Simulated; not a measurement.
Geometry optimisation, DFT PBE, scalar-relativistic, plane waves, PAW.

Input:

```yaml
crystal:
  lattice:
    - [5.667718, 0.0, 0.0]
    - [0.0, 8.015363, 0.0]
    - [0.0, 0.0, 17.250788]
  atoms:
    - { symbol: Ba, position: [0.49999998, 0.25000001, 0.05796837] }
    - { symbol: Ti, position: [0.0, 0.0, 0.05796837] }
    - { symbol: O, position: [0.24999999, 0.0, 0.14010545] }
    - { symbol: O, position: [0.74999996, 0.0, 0.14010545] }
    - { symbol: O, position: [0.0, 0.25000001, 0.05796837] }
    - { symbol: Ba, position: [0.0, 0.25000001, 0.22224254] }
    - { symbol: Ti, position: [0.49999998, 0.0, 0.22224254] }
    - { symbol: O, position: [0.74999996, 0.0, 0.30437962] }
    - { symbol: O, position: [0.24999999, 0.0, 0.30437962] }
    - { symbol: O, position: [0.49999998, 0.25000001, 0.22224254] }
    - { symbol: Ba, position: [0.49999998, 0.75000003, 0.05796837] }
    - { symbol: Ti, position: [0.0, 0.50000002, 0.05796837] }
    - { symbol: O, position: [0.24999999, 0.50000002, 0.14010545] }
    - { symbol: O, position: [0.74999996, 0.50000002, 0.14010545] }
    - { symbol: O, position: [0.0, 0.75000003, 0.05796837] }
    - { symbol: Ba, position: [0.0, 0.75000003, 0.22224254] }
    - { symbol: Ti, position: [0.49999998, 0.50000002, 0.22224254] }
    - { symbol: O, position: [0.74999996, 0.50000002, 0.30437962] }
    - { symbol: O, position: [0.24999999, 0.50000002, 0.30437962] }
    - { symbol: O, position: [0.49999998, 0.75000003, 0.22224254] }
    - { symbol: Ti, position: [0.74999996, 0.75000003, 0.42901161] }
    - { symbol: Cl, position: [0.41666665, 0.66666669, 0.35423241] }
    - { symbol: Cl, position: [0.87260668, 0.98989033, 0.4824938] }
    - { symbol: Cl, position: [0.39490596, 0.70508147, 0.4824938] }
    - { symbol: Cl, position: [0.74999996, 0.75000003, 0.56639664] }
basis:
  ecutwfc: 420.0
kpoints:
  mp_grid: { grid: [2, 2, 1] }
hamiltonian:
  xc: pbe
  pseudopotentials: { kind: paw, paw: { folder: soft_1 } }
scf:
  occupations: { method: gaussian, width: 0.05 }
  lower_state_search: "off"
relax:
  f_tol: 0.03
  max_steps: 60
  adjacent_minimum: "off"
  constraints: [{ sites: [0, 1, 4, 10, 11, 14] }]
```

Run as:

```bash
$ dft run input.yaml --threads 4 --pin off --max-ram 10240MiB --backend cpu --events-out ev --progress --plain --runs-dir out
```

Task: Where does it end, and by what steps?

Result: The forces met the threshold. The force dipped under the threshold on the way, but the program's further checks kept it going. Limits of this set-up: coarse k mesh, thin slab, slab without dipole correction, no dispersion correction for a molecule that may bind weakly. After 38 steps the energy has fallen by 16.272 eV; Cl24 moved furthest, 3.56 Å. Parted: O3–Ba6 (2.83 → 4.62 Å), O4–Ba6 (2.83 → 4.18 Å), O5–Ba6 (2.83 → 4.54 Å), Ba6–O13 (2.83 → 4.62 Å), Ba6–O14 (2.83 → 4.17 Å), Ba16–Ti21 (3.84 → 5.59 Å).

```csv
step,energy less start (eV),largest force component (eV/Å),accepted
0,0.0000,6.815,yes
2,-8.6707,2.920,yes
4,-11.4350,1.687,yes
6,-13.1083,1.097,yes
8,-14.5043,0.966,yes
10,-15.3178,0.605,yes
12,-15.7934,0.265,yes
14,-16.0445,0.195,yes
16,-16.1907,0.085,yes
18,-16.2296,0.179,yes
20,-16.2429,0.088,yes
22,-16.2485,0.094,yes
24,-16.2539,0.123,yes
26,-16.2594,0.069,yes
28,-16.2629,0.031,yes
30,-16.2672,0.081,yes
32,-16.2694,0.025,yes
34,-16.2702,0.045,yes
36,-16.2711,0.033,yes
38,-16.2717,0.025,yes
```

```xyz
25
Lattice="5.6677 0.0000 0.0000 0.0000 8.0154 0.0000 0.0000 0.0000 17.2508" Properties=species:S:1:pos:R:3
Ba 2.834 2.004 1.000
Ti 0.000 0.000 1.000
O 1.524 0.013 1.861
O 4.247 -0.026 1.995
O 0.000 2.004 1.000
Ba -0.472 2.011 5.518
Ti 2.589 0.049 3.981
O 3.843 -0.106 5.212
O 1.103 0.089 4.892
O 2.858 1.998 3.511
Ba 2.834 6.012 1.000
Ti 0.000 4.008 1.000
O 1.526 3.995 1.855
O 4.247 4.033 1.998
O 0.000 6.012 1.000
Ba -0.287 6.005 4.293
Ti 2.594 3.956 3.983
O 3.839 4.112 5.210
O 1.098 3.910 4.878
O 2.634 6.015 3.437
Ti 4.036 7.005 9.624
Cl 2.853 6.679 7.860
Cl 5.258 8.818 9.301
Cl 2.770 7.332 11.413
Cl 5.306 5.251 9.993
```

Time of the run: 3.5 min on 4 threads of Intel(R) Xeon(R) Platinum 8259CL CPU @ 2.50GHz (Skylake/Cascade Lake), on a shared host, peak memory 2.2 GiB.
